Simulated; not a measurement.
**CoGe: magnetic states**

Aim, for CoGe: find which magnetic order is lowest.

Method: DFT PBE, scalar-relativistic, plane waves, PAW for the base; runs at other levels say so in their headings and inputs.

### 1 Starting point

It takes space group P4/mmm (No. 123, tetragonal). The conventional cell has a = 2.871 Å, b = 2.871 Å, c = 3.006 Å, α = 90.00°, β = 90.00°, γ = 90.00°. Co (site symmetry 4/mmm) has 8 Ge at 2.53 Å and 6 Co at 2.87 to 3.01 Å as nearest neighbours. Ge (site symmetry 4/mmm) has 8 Co at 2.53 Å and 6 Ge at 2.87 to 3.01 Å as nearest neighbours.

Structure file:

```
Co Ge
1.0
     2.87141    0.00000    0.00000
     0.00000    2.87141    0.00000
     0.00000    0.00000    3.00564
Co Ge
1 1
Cartesian
  0.0000 0.0000 0.0000
  1.4357 1.4357 1.5028
```

It is the result of an earlier relaxation at this level (volume 12.39 Å³/atom; gap on the mesh: none (metal)).

The structure is invented: a known structure type filled with these elements, not a reported compound.

### 2 Start: large parallel starting moments, with HSE06

The input, input.yaml:

```yaml
crystal:
  lattice:
    - [2.871411092, 0.0, 0.0]
    - [0.0, 2.871411092, 0.0]
    - [0.0, 0.0, 3.0056397975]
  atoms:
    - { symbol: Co, position: [0.0, 0.0, 0.0], spin: 3.5 }
    - { symbol: Ge, position: [0.5, 0.5, 0.5] }
basis:
  ecutwfc: 420
kpoints:
  mp_grid: { grid: [6, 6, 6] }
hamiltonian:
  xc: hse06
scf:
  occupations: { method: gaussian, width: 0.05 }
  lower_state_search: "off"
output:
  forces: true
  stress: true
  eigenvalues: true
  populations: true
magnetization:
  spin_polarized: true
```

Started as:

```
> dft run input.yaml --threads 1 --pin off --max-ram 2560MiB --backend cpu --events-out ev --progress --plain --runs-dir out
```

What it wrote, shortened:

```text
Warning: output.stress: scf.convergence.dr2_threshold = 1e-7 eV (the SCF's general default) is looser than the 2e-10 eV advised for a printed stress (1e-10 eV for each atom of the cell: 2). What an SCF threshold leaves in a stress goes as its square root, and in the free energy as the [...]
Warning: output.stress: scf.exx.energy_threshold = 1e-6 eV is looser than the 2e-8 eV advised for a stress under a hybrid functional (1e-8 eV for each atom of the cell: 2). Every SCF of the exchange loop can meet its threshold on dr2 while the loop round them stops early: no threshold on [...]
Warning: RAYON_NUM_THREADS=1 ignored (pool sized by the plan → 1); use --threads N
[...]
Pseudopotentials: kind: paw
Pseudopotential: Co, paw, valence charge 17, recommended cutoff 420 eV (normal), Co.paw
Pseudopotential: Ge, paw, valence charge 14, recommended cutoff 420 eV (normal), Ge.paw
Functional definition: HSE06
[...]
Crystal: 2 atoms, lattice volume = 24.782 Å³
[...]
Magnetization: 0.9629 μB (15.9815 up, 15.0185 down)
Absolute magnetization: 1.4211 μB (∫|ρ↑−ρ↓|, with the PAW one-centre terms)
Spin contamination: 0.1352 ħ² per cell (⟨S²⟩ above its minimum at these occupations)
Per-site moments (μB) at R_I (Å): [(1.1743743190734977, 1.0419988807744562), (-0.031576367682311736, 1.0419988807744562)]
Free energy (F): -9419.734296 eV
Frozen-core exchange: fock
[...]
E sigma→0 (E₀):  -9419.733899 eV
Entropy (-TS):   -0.000795 eV (-0.398 meV/atom)
Fermi energy:    17.448937 eV
[...]
--- Forces (eV/Å), atoms counted from 1 ---
  atom   1  Co     0.00000000    -0.00000000     0.00000000
  atom   2  Ge     0.00000000     0.00000000     0.00000000
[...]
--- Stress (GPa, compression-positive) ---
       -1.428666       0.000000       0.000000
        0.000000      -1.428666       0.000000
        0.000000       0.000000      -7.725458
  P = ⅓ Tr σ = -3.5276 GPa (-35.276 kbar)
--- Band table (eV; the first three rows and the last of 80) ---
[... band rows left out ...]
[...]
--- Löwdin populations: 2 sites ---
  site symbol       q [e]    m [muB]
     0     Co     16.5631     1.1017
     1     Ge     14.2084    -0.0488
  spilling = 0.007370 (of n_electrons = 31.000000)
```

It took 43 s on 1 thread of AMD EPYC 9R45 (Zen 5), shared host; peak memory 1.4 GiB.

Result: -4709.8669 eV/atom at zero smearing, pressure -3.53 GPa and no gap on the mesh. Site moments in spheres: Co +1.17 μB; cell moment 0.96 μB. The log warns that the count of filled bands differs between k-points; that the state wasn't tested for a lower one.

(Continued in part 2 of 3.)
